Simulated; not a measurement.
# CH5NSSe: the cost of one run

Program: an electronic-structure code through its Python package. The levels of theory stand in the script. These are calculated values, not measurements.

### 1 The system

Bond lengths: N1–C2 1.413 Å, C2–S3 1.820 Å, C2–Se4 1.898 Å, N1–H5 1.095 Å, N1–H6 1.096 Å, C2–H7 1.141 Å, S3–H8 1.428 Å, Se4–H9 1.557 Å. Angles: N1–C2–S3 108.3°, N1–C2–Se4 113.4°, N1–C2–H7 107.7°, S3–C2–Se4 110.3°, S3–C2–H7 109.4°, Se4–C2–H7 107.6°, C2–N1–H5 109.5°, C2–N1–H6 109.7°, H5–N1–H6 102.1°, C2–S3–H8 91.7°, C2–Se4–H9 93.4°.

The script holds or builds the structure itself.

### 2 The code

File bend_ch5nsse.py:

```python
"""Energy of CH5NSSe against one bond angle."""

import dft
from ase import Atoms

atoms = Atoms(["N", "C", "S", "Se", "H", "H", "H", "H", "H"], positions=[
    [0.2515, 0.9831, -0.8883],
    [0.4444, 0.0148, 0.1221],
    [0.4757, -1.629, -0.6582],
    [-0.8755, 0.0732, 1.4851],
    [-0.748, 0.8669, -1.3193],
    [0.1935, 1.9806, -0.4369],
    [1.4539, 0.221, 0.6117],
    [0.9217, -2.2411, 0.5524],
    [-2.0287, -0.3158, 0.5144],
])

# start the scan from a relaxed geometry
first = (
    dft.Crystal.molecule_from_ase(atoms).calculation()
    .basis(gaussian="def2-SVP")
    .functional("pbe0")
    .relax(force_tolerance=0.02, max_steps=80)
)
atoms.positions = first.run().report["positions_ang"]

rows = []
for angle in [90, 100, 110, 120, 135, 150, 165, 179]:
    bent = atoms.copy()
    bent.set_angle(1, 2, 7, angle, indices=[7])
    job = (
        dft.Crystal.molecule_from_ase(bent).calculation()
        .basis(gaussian="def2-SVP")
        .correlation("mp2")
    )
    rows.append((angle, job.run().report["free_energy_ev"]))
floor = min(e for _, e in rows)
for angle, e in rows:
    print(f"angle C1-S2-H7 = {angle:3d} deg   {1000 * (e - floor):9.1f} meV")
```

### 3 The input behind the calls

The package turns the script's settings into the engine's input (first run):

```yaml
crystal:
  periodic: [false, false, false]
  atoms:
    - { symbol: "N", position_ang: [0.2515, 0.9831, -0.8883] }
    - { symbol: C, position_ang: [0.4444, 0.0148, 0.1221] }
    - { symbol: S, position_ang: [0.4757, -1.629, -0.6582] }
    - { symbol: Se, position_ang: [-0.8755, 0.0732, 1.4851] }
    - { symbol: H, position_ang: [-0.748, 0.8669, -1.3193] }
    - { symbol: H, position_ang: [0.1935, 1.9806, -0.4369] }
    - { symbol: H, position_ang: [1.4539, 0.221, 0.6117] }
    - { symbol: H, position_ang: [0.9217, -2.2411, 0.5524] }
    - { symbol: H, position_ang: [-2.0287, -0.3158, 0.5144] }
basis:
  gaussian:
    orbitals: def2-SVP
hamiltonian:
  xc: pbe0
relax:
  f_tol: 0.02
  max_steps: 80
```

### 4 The run

Launch:

```
$ python bend_ch5nsse.py
```

What time and memory should one allow on 1 thread of Intel Xeon 6975P-C (Granite Rapids), shared host?

About 50 s, with a peak of 0.31 GiB.
